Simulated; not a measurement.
# SiGe2: a trial structure relaxed

Where does this trial cell of SiGe2 go when cell and atoms are let free?

Computed with an electronic-structure code (DFT PBE, scalar-relativistic, plane waves, PAW, unless a step's input says otherwise).

**1. The structure to begin with**

It takes space group P-6m2 (No. 187, hexagonal). Conventional cell: a = 2.937 Å, b = 2.937 Å, c = 14.394 Å, α = 90.00°, β = 90.00°, γ = 120.00°. Si (site symmetry 3m) is surrounded by 6 Si at 2.94 Å and 6 Ge at 2.94 Å. Around Ge (site symmetry 3m) lie 9 Ge at 2.94 Å and 3 Si at 2.94 Å. Ge (site symmetry -6m2) has 6 Ge at 2.94 Å and 6 Si at 2.94 Å as nearest neighbours. Around Ge (site symmetry -6m2) lie 12 Ge at 2.94 Å.

Coordinates:

```cif
data_structure
_symmetry_space_group_name_H-M 'P 1'
_symmetry_Int_Tables_number 1
_cell_length_a 2.9370
_cell_length_b 2.9370
_cell_length_c 14.3942
_cell_angle_alpha 90.000
_cell_angle_beta 90.000
_cell_angle_gamma 120.000
_cell_volume 107.53
loop_
_atom_site_label
_atom_site_type_symbol
_atom_site_fract_x
_atom_site_fract_y
_atom_site_fract_z
_atom_site_occupancy
Si1 Si 0.66667 0.33333 0.33333 1
Si2 Si 0.66667 0.33333 0.66667 1
Ge1 Ge 0.33333 0.66667 0.83333 1
Ge2 Ge 0.33333 0.66667 0.16667 1
Ge3 Ge 0.33333 0.66667 0.50000 1
Ge4 Ge 0.66667 0.33333 0.00000 1
```


**2. Probe: one point on a coarse mesh**

File input.yaml:

```yaml
crystal:
  lattice:
    - [2.93700536, 0.0, 0.0]
    - [-1.46850268, 2.54352125, 0.0]
    - [0.0, 0.0, 14.39420688]
  atoms:
    - { symbol: Si, position: [0.66666667, 0.33333333, 0.33333333] }
    - { symbol: Si, position: [0.66666667, 0.33333333, 0.66666667] }
    - { symbol: Ge, position: [0.33333333, 0.66666667, 0.83333333] }
    - { symbol: Ge, position: [0.33333333, 0.66666667, 0.16666667] }
    - { symbol: Ge, position: [0.33333333, 0.66666667, 0.5] }
    - { symbol: Ge, position: [0.66666667, 0.33333333, 0.0] }
basis:
  ecutwfc: 420
kpoints:
  mp_grid: { grid: [6, 6, 2] }
hamiltonian:
  xc: pbe
scf:
  occupations: { method: gaussian, width: 0.1 }
  lower_state_search: "off"
output:
  forces: true
  stress: true
  eigenvalues: true
```

The run is started by

```bash
$ dft run input.yaml --threads 1 --pin off --max-ram 2560MiB --backend cpu --events-out ev --progress --plain --runs-dir out
```

Standard output (excerpt; [...] marks lines left out):

```text
Warning: RAYON_NUM_THREADS=1 ignored (pool sized by the plan → 1); use --threads N
[...]
Pseudopotentials: kind: paw
Pseudopotential: Si, paw, valence charge 4, recommended cutoff 420 eV (normal), Si.paw
Pseudopotential: Ge, paw, valence charge 14, recommended cutoff 420 eV (normal), Ge.paw
Functional definition: PBE
[...]
Crystal: 6 atoms, lattice volume = 107.530 Å³
Basis set: ecut = 420 eV, 2065 PW (Γ), exchange–correlation on 40×40×200 points (8 copies of the dense FFT grid, shifted against one another)
Bands: 39, of which v1, the nominal top of the filled ones, is band 32 counted from 1 (31 counted from 0)
Symmetry: 12 space group operations
Space group: P-6m2 (ITA 187), of the structure as read, at distance tolerance 4.8e-5 Å
[...]
SCF converged after 8 iterations
Free energy (F): -18448.574770 eV
[...]
E sigma→0 (E₀):  -18448.562635 eV
Entropy (-TS):   -0.024270 eV (-4.045 meV/atom)
Fermi energy:    10.485760 eV
[...]
--- Forces (eV/Å), atoms counted from 1 ---
  atom   1  Si    -0.00000000    -0.00000000     0.01351936
  atom   2  Si    -0.00000000    -0.00000000    -0.01351936
  atom   3  Ge    -0.00000000     0.00000000    -0.41186069
  atom   4  Ge    -0.00000000     0.00000000     0.41186069
  atom   5  Ge    -0.00000000     0.00000000     0.00000000
  atom   6  Ge     0.00000000    -0.00000000     0.00000000
[...]
--- Stress (GPa, compression-positive) ---
        2.039506       0.000000       0.000000
       -0.000000       2.039506       0.000000
        0.000000       0.000000      -1.878860
  P = ⅓ Tr σ = 0.7334 GPa (7.334 kbar)
--- Band table (eV; the first three rows and the last of 14) ---
[...]
```

It took 11 s on 1 thread of AMD EPYC, shared host; peak memory 0.39 GiB.

The probe gives pressure 0.7 GPa, largest force 0.41 eV/Å, gap on this mesh none (metal). A cheap, loose relaxation comes first.

**3. A loose first relaxation**

Edit input.yaml of step 2 so:

```diff
@@ -25 +25,6 @@
   eigenvalues: true
+relax:
+  adjacent_minimum: "off"
+  f_tol: 0.04
+  max_steps: 70
+  cell: { stress_tol: 0.4 }
```

The run is started by

```bash
$ dft run input.yaml --threads 1 --pin off --max-ram 2560MiB --backend cpu --events-out ev --progress --plain --runs-dir out
```

Standard output:

```text
Warning: RAYON_NUM_THREADS=1 ignored (pool sized by the plan → 1); use --threads N
Engine: dft, x86_64-unknown-linux-gnu
[... 4 set-up lines as earlier in the session ...]
  parameter kappa = 0.804
  parameter beta = 0.06672455060314922
  exchange = pbe_x(kappa = kappa, mu = beta*pi^2/3)
  correlation = pbe_c(beta = beta)
Crystal: 6 atoms, lattice volume = 107.530 Å³
Basis set: ecut = 420 eV, 2065 PW (Γ), exchange–correlation on 40×40×200 points (8 copies of the dense FFT grid, shifted against one another)
Bands: 39, of which v1, the nominal top of the filled ones, is band 32 counted from 1 (31 counted from 0)
[... 2 set-up lines as earlier in the session ...]
k-points: 14 of 72 (time reversal used)
Non-local potential: Si, projectors of the file, l = 0: 2, l = 1: 2, l = 2: 2
Non-local potential: Ge, projectors of the file, l = 0: 2, l = 1: 2, l = 2: 3, l = 3: 1
PAW form: soft (Blöchl's): semilocal exchange-correlation on the pseudo side does not see the compensation charge
PAW one-centre angular grid: Si, 110 points (default); XC on 64 Gauss nodes
PAW one-centre angular grid: Ge, 590 points (default); XC on 64 Gauss nodes
Initial density: superposition of atomic densities (neutral atoms: chi_scale 0, normalization atom), corrected by the library's trained network
Initial wavefunctions: pseudopotential atomic-orbital guess
Functional: x = pbe(κ = 0.804, μ = 0.2195149727645171), c = pbe(β = 0.06672455060314922)
SCF iter   1: F=—  HF=-18448.583930 eV  |F-HF|=—  |Δ(HF+E_count)|=         —  Δρ=3.30e-3  dr2=2.85e-1  ethr=1.77e-3  ⟨swp⟩=6.0  Hψ=2112  notcnv=0
preconditioner: auto → Kerker (q_TF=auto, 2.502 Å⁻¹)  [metal: Δε(μ)=0.043 eV  Ē_g=20.161 eV  σ=0.100 eV  W_gap=0.24  n_scr=16 (ndim 8)  ℏωp=28.6 eV  f_vac=0.000  D(μ)=4.45/eV (n_scr^D=42)]
SCF iter   2: F=—  HF=-18448.576507 eV  |F-HF|=—  |Δ(HF+E_count)|=   7.42e-3  Δρ=1.83e-3  dr2=7.13e-2  ethr=4.46e-4  ⟨swp⟩=1.0  Hψ=658  notcnv=0
SCF iter   3: F=—  HF=-18448.574824 eV  |F-HF|=—  |Δ(HF+E_count)|=   1.68e-3  Δρ=5.64e-4  dr2=3.23e-4  ethr=1.11e-4  ⟨swp⟩=1.1  Hψ=519  notcnv=0
SCF iter   4: F=—  HF=-18448.574690 eV  |F-HF|=—  |Δ(HF+E_count)|=   1.34e-4  Δρ=2.59e-4  dr2=1.07e-4  ethr=5.04e-7  ⟨swp⟩=2.1  Hψ=956  notcnv=0
SCF iter   5: F=—  HF=-18448.574689 eV  |F-HF|=—  |Δ(HF+E_count)|=   1.42e-6  Δρ=7.47e-5  dr2=2.36e-5  ethr=1.68e-7  ⟨swp⟩=1.9  Hψ=730  notcnv=0
SCF iter   6: F=—  HF=-18448.574770 eV  |F-HF|=—  |Δ(HF+E_count)|=   8.13e-5  Δρ=2.28e-5  dr2=3.00e-6  ethr=3.69e-8  ⟨swp⟩=1.1  Hψ=526  notcnv=0
SCF iter   7: F=—  HF=-18448.574770 eV  |F-HF|=—  |Δ(HF+E_count)|=   1.14e-8  Δρ=8.18e-6  dr2=7.81e-8  ethr=1.56e-10  ⟨swp⟩=5.8  Hψ=2412  notcnv=0
SCF iter   8: F=-18448.574770 eV  HF=-18448.574770 eV  |F-HF|=6.13e-9  |Δ(HF+E_count)|=   7.40e-8  Δρ=2.23e-6  dr2=1.17e-8  ethr=1.22e-10  ⟨swp⟩=4.0  Hψ=1766  notcnv=0
SCF 1 converged in 8 iterations: F = -18448.574770 eV  dr2 = 1.17e-8
relax step   1: F+E_penalty+E_count = -18448.57477010 eV  Δ(F+E_penalty+E_count) = +0.000e0 eV  max|allowed force component| = 4.119e-1 eV/Å  Δτ_max = 0.0000 Å  P = +0.733 GPa  Ω = 107.530 Å³  (8 SCF iters, dr2 threshold 1.00e-7 eV, accepted)
Crystal: 6 atoms, lattice volume = 109.263 Å³
Basis set: ecut = 420 eV, 2075 PW (Γ), exchange–correlation on 40×40×200 points (8 copies of the dense FFT grid, shifted against one another)
Initial density: handed on by an earlier stage of this run
Initial wavefunctions: those handed on with the density
iter 1 solved again at ethr=5.08e-4 eV; its pass at ethr=3.10e-3 eV (dr2=3.25e-1 eV) is discarded
SCF iter   1: F=—  HF=-18448.747188 eV  |F-HF|=—  |Δ(HF+E_count)|=         —  Δρ=6.59e-3  dr2=3.26e-1  ethr=5.08e-4  ⟨swp⟩=1.2  Hψ=2843  notcnv=0
preconditioner: auto → Kerker (q_TF=auto, 2.496 Å⁻¹)  [metal: Δε(μ)=0.062 eV  Ē_g=20.025 eV  σ=0.100 eV  W_gap=0.34  n_scr=28 (ndim 8)  ℏωp=28.4 eV  f_vac=0.000  D(μ)=3.14/eV (n_scr^D=10)]
SCF iter   2: F=—  HF=-18448.734590 eV  |F-HF|=—  |Δ(HF+E_count)|=   1.26e-2  Δρ=4.00e-3  dr2=1.19e-1  ethr=5.08e-4  ⟨swp⟩=1.0  Hψ=546  notcnv=0
SCF iter   3: F=—  HF=-18448.727312 eV  |F-HF|=—  |Δ(HF+E_count)|=   7.28e-3  Δρ=7.09e-4  dr2=9.02e-4  ethr=1.87e-4  ⟨swp⟩=1.3  Hψ=552  notcnv=0
SCF iter   4: F=—  HF=-18448.727163 eV  |F-HF|=—  |Δ(HF+E_count)|=   1.48e-4  Δρ=3.00e-4  dr2=1.29e-4  ethr=1.41e-6  ⟨swp⟩=2.0  Hψ=994  notcnv=0
SCF iter   5: F=—  HF=-18448.727243 eV  |F-HF|=—  |Δ(HF+E_count)|=   7.97e-5  Δρ=8.76e-5  dr2=2.19e-5  ethr=2.02e-7  ⟨swp⟩=2.0  Hψ=978  notcnv=0
SCF iter   6: F=—  HF=-18448.727241 eV  |F-HF|=—  |Δ(HF+E_count)|=   1.83e-6  Δρ=2.26e-5  dr2=8.15e-7  ethr=3.42e-8  ⟨swp⟩=1.7  Hψ=592  notcnv=0
SCF iter   7: F=-18448.727241 eV  HF=-18448.727241 eV  |F-HF|=1.38e-7  |Δ(HF+E_count)|=   2.24e-8  Δρ=7.27e-6  dr2=9.22e-8  ethr=9.37e-10  ⟨swp⟩=6.5  Hψ=2090  notcnv=0
the search or the solves at the SCF's close seem to have found levels that the self-consistency loop had missed (the run counts 1). By its estimate they hold under 1e-12 electrons; where the run keeps them, the occupations were computed again with them
SCF 2 converged in 7 iterations: F = -18448.727241 eV  dr2 = 9.22e-8
relax step   2: F+E_penalty+E_count = -18448.72724083 eV  Δ(F+E_penalty+E_count) = -1.525e-1 eV  max|allowed force component| = 7.592e-2 eV/Å  Δτ_max = 0.1948 Å  P = -0.686 GPa  Ω = 109.263 Å³  energy of the carried Pulay correction = -3.492e-4 eV  (7 SCF iters, dr2 threshold 6.00e-7 eV, accepted)
Crystal: 6 atoms, lattice volume = 107.742 Å³
Basis set: ecut = 420 eV, 2027 PW (Γ), exchange–correlation on 40×40×200 points (8 copies of the dense FFT grid, shifted against one another)
iter 1 solved again at ethr=1.12e-5 eV; its pass at ethr=3.10e-3 eV (dr2=7.19e-3 eV) is discarded
SCF iter   1: F=—  HF=-18448.732012 eV  |F-HF|=—  |Δ(HF+E_count)|=         —  Δρ=1.07e-3  dr2=7.31e-3  ethr=1.12e-5  ⟨swp⟩=1.5  Hψ=2589  notcnv=0
preconditioner: auto → Resta (q_TF=auto, 2.501 Å⁻¹)  ε∞=3.0  [insulator: Δε(μ)=0.105 eV  Ē_g=20.076 eV  σ=0.100 eV  W_gap=0.53  n_scr=28 (ndim 8)  ℏωp=28.6 eV  f_vac=0.000  D(μ)=3.30/eV (n_scr^D=10)  ε∞_Penn≈3.0]
SCF iter   2: F=—  HF=-18448.731113 eV  |F-HF|=—  |Δ(HF+E_count)|=   9.00e-4  Δρ=5.00e-4  dr2=3.37e-4  ethr=1.12e-5  ⟨swp⟩=2.0  Hψ=618  notcnv=0
SCF iter   3: F=—  HF=-18448.731193 eV  |F-HF|=—  |Δ(HF+E_count)|=   8.02e-5  Δρ=2.77e-4  dr2=1.04e-4  ethr=5.27e-7  ⟨swp⟩=1.5  Hψ=556  notcnv=0
SCF iter   4: F=—  HF=-18448.731186 eV  |F-HF|=—  |Δ(HF+E_count)|=   7.14e-6  Δρ=8.39e-5  dr2=6.06e-5  ethr=1.62e-7  ⟨swp⟩=1.6  Hψ=568  notcnv=0
iter 5 did not close the SCF: its close was put off for the readings that it lacked (scf_convergence_deferred on its scf_iter line)
SCF iter   5: F=-18448.731182 eV  HF=-18448.731182 eV  |F-HF|=1.19e-7  |Δ(HF+E_count)|=   3.53e-6  Δρ=1.07e-5  dr2=8.82e-8  ethr=9.47e-8  ⟨swp⟩=1.4  Hψ=556  notcnv=0
SCF iter   6: F=-18448.731182 eV  HF=-18448.731182 eV  |F-HF|=1.28e-8  |Δ(HF+E_count)|=  8.33e-10  Δρ=5.30e-6  dr2=1.91e-8  ethr=1.38e-10  ⟨swp⟩=2.9  Hψ=1917  notcnv=0
the search or the solves at the SCF's close seem to have found levels that the self-consistency loop had missed (the run counts 1). By its estimate they hold under 1e-12 electrons; where the run keeps them, the occupations were computed again with them
SCF 3 converged in 6 iterations: F = -18448.731182 eV  dr2 = 1.91e-8
relax step   3: F+E_penalty+E_count = -18448.73118210 eV  Δ(F+E_penalty+E_count) = -3.941e-3 eV  max|allowed force component| = 8.146e-2 eV/Å  Δτ_max = 0.0233 Å  P = +0.274 GPa  Ω = 107.742 Å³  energy of the carried Pulay correction = -4.320e-5 eV  (6 SCF iters, dr2 threshold 6.00e-7 eV, accepted)
Crystal: 6 atoms, lattice volume = 107.946 Å³
iter 1 solved again at ethr=6.77e-6 eV; its pass at ethr=3.10e-3 eV (dr2=4.33e-3 eV) is discarded
SCF iter   1: F=—  HF=-18448.733603 eV  |F-HF|=—  |Δ(HF+E_count)|=         —  Δρ=8.19e-4  dr2=4.47e-3  ethr=6.77e-6  ⟨swp⟩=1.9  Hψ=2200  notcnv=0
preconditioner: auto → Resta (q_TF=auto, 2.501 Å⁻¹)  ε∞=3.0  [insulator: Δε(μ)=0.127 eV  Ē_g=20.086 eV  σ=0.100 eV  W_gap=0.63  n_scr=28 (ndim 8)  ℏωp=28.6 eV  f_vac=0.000  D(μ)=3.03/eV (n_scr^D=10)  ε∞_Penn≈3.0]
SCF iter   2: F=—  HF=-18448.733403 eV  |F-HF|=—  |Δ(HF+E_count)|=   2.00e-4  Δρ=4.39e-4  dr2=5.21e-4  ethr=6.77e-6  ⟨swp⟩=1.4  Hψ=559  notcnv=0
SCF iter   3: F=—  HF=-18448.733474 eV  |F-HF|=—  |Δ(HF+E_count)|=   7.08e-5  Δρ=2.55e-4  dr2=9.93e-5  ethr=8.15e-7  ⟨swp⟩=1.4  Hψ=558  notcnv=0
SCF iter   4: F=—  HF=-18448.733468 eV  |F-HF|=—  |Δ(HF+E_count)|=   6.33e-6  Δρ=1.12e-4  dr2=2.08e-5  ethr=1.55e-7  ⟨swp⟩=1.1  Hψ=547  notcnv=0
SCF iter   5: F=—  HF=-18448.733466 eV  |F-HF|=—  |Δ(HF+E_count)|=   2.06e-6  Δρ=2.35e-5  dr2=8.78e-7  ethr=3.24e-8  ⟨swp⟩=1.5  Hψ=575  notcnv=0
SCF iter   6: F=-18448.733466 eV  HF=-18448.733466 eV  |F-HF|=5.38e-9  |Δ(HF+E_count)|=   5.27e-9  Δρ=3.35e-6  dr2=1.25e-8  ethr=9.01e-10  ⟨swp⟩=5.6  Hψ=1948  notcnv=0
SCF 4 converged in 6 iterations: F = -18448.733466 eV  dr2 = 1.25e-8
relax step   4: F+E_penalty+E_count = -18448.73346592 eV  Δ(F+E_penalty+E_count) = -2.284e-3 eV  max|allowed force component| = 1.144e-2 eV/Å  Δτ_max = 0.0248 Å  P = +0.070 GPa  Ω = 107.946 Å³  energy of the carried Pulay correction = -8.446e-5 eV  (6 SCF iters, dr2 threshold 5.77e-7 eV, accepted)
Basis set: ecut = 420 eV, 2027 PW (Γ), exchange–correlation on 40×40×192 points (8 copies of the dense FFT grid, shifted against one another)
Initial wavefunctions: pseudopotential atomic-orbital guess (no wavefunctions were taken with the density)
iter 1 solved again at ethr=3.91e-7 eV; its pass at ethr=3.10e-3 eV (dr2=2.50e-4 eV) is discarded
SCF iter   1: F=—  HF=-18448.730237 eV  |F-HF|=—  |Δ(HF+E_count)|=         —  Δρ=8.84e-4  dr2=1.81e-5  ethr=3.91e-7  ⟨swp⟩=2.7  Hψ=3307  notcnv=0
preconditioner: auto → Resta (q_TF=auto, 2.501 Å⁻¹)  ε∞=3.0  [insulator: Δε(μ)=0.132 eV  Ē_g=20.082 eV  σ=0.100 eV  W_gap=0.65  n_scr=28 (ndim 8)  ℏωp=28.6 eV  f_vac=0.000  D(μ)=3.02/eV (n_scr^D=8)  ε∞_Penn≈3.0]
SCF iter   2: F=—  HF=-18448.732814 eV  |F-HF|=—  |Δ(HF+E_count)|=   2.58e-3  Δρ=4.46e-4  dr2=5.13e-6  ethr=2.82e-8  ⟨swp⟩=1.4  Hψ=568  notcnv=0
SCF iter   3: F=—  HF=-18448.733661 eV  |F-HF|=—  |Δ(HF+E_count)|=   8.47e-4  Δρ=3.31e-5  dr2=4.83e-6  ethr=8.01e-9  ⟨swp⟩=1.4  Hψ=567  notcnv=0
SCF iter   4: F=—  HF=-18448.733665 eV  |F-HF|=—  |Δ(HF+E_count)|=   3.92e-6  Δρ=1.61e-6  dr2=2.60e-8  ethr=7.55e-9  ⟨swp⟩=1.4  Hψ=554  notcnv=0
iter 5 did not close the SCF: its close was put off for the readings that it lacked (scf_convergence_deferred on its scf_iter line)
SCF iter   5: F=-18448.733665 eV  HF=-18448.733665 eV  |F-HF|=2.20e-9  |Δ(HF+E_count)|=  6.15e-10  Δρ=5.09e-7  dr2=2.21e-9  ethr=4.07e-11  ⟨swp⟩=1.6  Hψ=576  notcnv=0
SCF iter   6: F=-18448.733665 eV  HF=-18448.733665 eV  |F-HF|=4.73e-11  |Δ(HF+E_count)|=  1.56e-10  Δρ=1.55e-7  dr2=2.60e-11  ethr=3.45e-12  ⟨swp⟩=2.2  Hψ=1643  notcnv=0
SCF 5 converged in 6 iterations: F = -18448.733665 eV  dr2 = 2.60e-11
relax step   5: F+E_penalty+E_count = -18448.73366516 eV  Δ(F+E_penalty+E_count) = -1.992e-4 eV  max|allowed force component| = 1.140e-2 eV/Å  Δτ_max = 0.0000 Å  P = +0.073 GPa  Ω = 107.946 Å³  stress off target by 1.77e-1 GPa  SCF on the basis re-selected at this cell (its energy is not comparable with the rows above)  (6 SCF iters)
basis re-selected at this cell: Δ(F+E_penalty+E_count) = -1.992e-4 eV, ΔP = +0.003 GPa vs the last step (what re-selecting the basis moved, of the pressure what is left beyond the Pulay correction that the steps carried, after the strain that the cell walked since its last selection, with what the two solves' SCF thresholds leave and, on support functions, any second-order correction that the steps lacked; it is no measure of the basis error at this ecutwfc). The dense FFT grid was sized anew with the basis: this SCF ran on 20×20×96 points, the steps before it on 20×20×100, so part of this shift can come from that change (see relax.cell in the input reference). This SCF's stress stands 1.77e-1 GPa from its target on what of the cell is left free (relax.cell.stress_tol is 4.00e-1 GPa) and its largest allowed force component is 1.14e-2 eV/Å (relax.f_tol is 4.00e-2 eV/Å): within both
SCF converged after 6 iterations
Free energy (F): -18448.733665 eV
Harris-Foulkes:  -18448.733665 eV  (|F-HF|=4.73e-11)
Internal energy: -18448.718560 eV  (E = F + TS)
E sigma→0 (E₀):  -18448.726113 eV
Entropy (-TS):   -0.015105 eV (-2.518 meV/atom)
Fermi energy:    10.379464 eV
--- Per-component energies (eV) ---
  E_band       = -442.666335
  E_kinetic    = 518.390307
  E_local      = -10365.216303  (includes V_loc(G=0)·N_el)
  E_nonlocal   = 1711.882104
  E_hartree    = 4635.982882
  E_xc         = -412.938639
  E_vxc        = -351.668411  (∫ρ·V_xc dr)
  E_paw        = -9088.688271  (= ΣΔE_a)
  E_vpaw       = -1228.021525  (= ΣTr[D̂ρ^β])
  E_aug_tail   = 0.001497  (compensation charges beyond the density's cutoff)
  E_ewald      = -5448.132136
  E_smearing   = -0.015105  (= −TS)
  E_closure    = 0.000000  (closes the sum)
  Σ components = -18448.733665   (vs F -18448.733665, Δ=0.00e0)
--- Forces (eV/Å), atoms counted from 1 ---
  atom   1  Si    -0.00000000     0.00000000     0.00139310
  atom   2  Si     0.00000000     0.00000000    -0.00139310
  atom   3  Ge    -0.00000000    -0.00000000     0.01139629
  atom   4  Ge    -0.00000000    -0.00000000    -0.01139629
  atom   5  Ge    -0.00000000    -0.00000000     0.00000000
  atom   6  Ge     0.00000000     0.00000000     0.00000000
  max |Σ_I F_I| component: 2.22e-16 eV/Å
--- Stress (GPa, compression-positive) ---
        0.177471       0.000000       0.000000
        0.000000       0.177471       0.000000
        0.000000       0.000000      -0.134925
  P = ⅓ Tr σ = 0.0733 GPa (0.733 kbar)
--- Band table (eV; the first three rows and the last of 14) ---
  k-point 0: bands = ["-14.2813", "-14.2813", "-14.2806", "-14.2420", "-14.2420", "-14.2272", "-14.2272", "-14.2259", "-14.1854", "-14.1854", "-14.1816", "-14.1816", "-14.1810", "-14.1805", "-14.1708", "-14.1708", "-14.1215", "-14.1215", "-14.1194", "-14.1194", "-2.7498", "-2.0261", "-1.9522", "-0.0052", "0.6864", "3.5677", "5.0120", "9.4559", "9.7008", "15.5786", "16.1944", "16.5616", "16.5616", "17.0314", "17.0314", "17.6864", "17.6864", "18.4307", "18.4307"]
  k-point 1: bands = ["-14.2813", "-14.2813", "-14.2806", "-14.2420", "-14.2420", "-14.2272", "-14.2272", "-14.2259", "-14.1854", "-14.1854", "-14.1816", "-14.1816", "-14.1810", "-14.1805", "-14.1708", "-14.1708", "-14.1215", "-14.1215", "-14.1194", "-14.1194", "-2.6220", "-2.4849", "-1.2602", "-0.8132", "1.7466", "2.3976", "6.6717", "7.0155", "12.5437", "12.7165", "16.5904", "16.5904", "16.9387", "16.9387", "17.9702", "17.9702", "18.1029", "18.1029", "18.5366"]
  k-point 2: bands = ["-14.2897", "-14.2653", "-14.2598", "-14.2483", "-14.2400", "-14.2290", "-14.2202", "-14.2101", "-14.1919", "-14.1905", "-14.1835", "-14.1736", "-14.1637", "-14.1637", "-14.1620", "-14.1610", "-14.1326", "-14.1319", "-14.1244", "-14.1209", "-2.1408", "-1.4183", "-1.3422", "0.5954", "1.2892", "4.1328", "5.6249", "9.9590", "10.2233", "12.3435", "12.9744", "13.5177", "14.8253", "14.8656", "15.0898", "15.3992", "16.0435", "16.1752", "16.6137"]
  k-point 13: bands = ["-14.2636", "-14.2599", "-14.2440", "-14.2407", "-14.2371", "-14.2064", "-14.2039", "-14.2036", "-14.2012", "-14.1671", "-14.1577", "-14.1553", "-14.1531", "-14.1465", "-14.1450", "-14.1446", "-14.1431", "-14.1362", "-14.1197", "-14.1151", "3.5968", "3.8761", "4.1605", "4.4010", "4.4784", "5.2531", "6.2703", "6.5801", "6.6826", "6.7145", "7.9427", "8.0126", "8.8020", "8.8196", "8.9369", "9.5499", "10.4499", "10.8885", "12.8815"]
--- Relaxed structure (4 steps of the walk, 4 accepted, 1 SCFs on fresh bases) ---
  F+E_penalty+E_count = -18448.73366516 eV   max|allowed force component| = 1.140e-2 eV/Å   (the final SCF, on the basis selected at the relaxed cell)
  cell:  # Å, volume = 107.9462 Å³
    - [2.989501031739239, 0.0, 0.0]
    - [-1.4947505158696195, 2.58898383812597, 0.0]
    - [0.0, 0.0, 13.946949923800949]
  atoms:
    - { symbol: Si, position: [0.6666666666666667, 0.33333333333333337, 0.33753231129986316] }
    - { symbol: Si, position: [0.6666666666666667, 0.33333333333333337, 0.662467688700137] }
    - { symbol: Ge, position: [0.33333333333333337, 0.6666666666666667, 0.8210094863550949] }
    - { symbol: Ge, position: [0.33333333333333337, 0.6666666666666667, 0.17899051364490504] }
    - { symbol: Ge, position: [0.33333333333333337, 0.6666666666666667, 0.5] }
    - { symbol: Ge, position: [0.6666666666666667, 0.33333333333333337, -3.6154617418771054e-19] }
```

Run time: 54 s. Hardware: 1 thread of AMD EPYC, shared host; peak memory 0.42 GiB.

Relaxation path:

```
step  E - E(step 1) (eV/cell)  largest force component (eV/Å)  pressure (GPa)  volume (Å³)
   1                   0.0000                          0.4119            0.73       107.53
   2                  -0.1525                          0.0759           -0.69       109.26
   3                  -0.1564                          0.0815            0.27       107.74
   4                  -0.1587                          0.0114            0.07       107.95
   5                  -0.1589                          0.0114            0.07       107.95
```

Step 1 is the start. Step 5 repeats the geometry before it on a plane-wave basis chosen anew for that cell, so its energy need not be comparable with the rows above.

|  | before | after | change |
| --- | --- | --- | --- |
| a (Å) | 2.937 | 2.990 | +1.8 % |
| b (Å) | 2.937 | 2.990 | +1.8 % |
| c (Å) | 14.394 | 13.947 | -3.1 % |
| volume (Å³/atom) | 17.92 | 17.99 | +0.4 % |
| shortest distance (Å) | 2.937 | 2.805 | -4.5 % |
| space group (0.01 Å) | P-6m2 | P-6m2 | same |

The run keeps the 12 symmetry operations of the start, so it could not have lowered the symmetry.

(Part 1 of 3 ends here.)
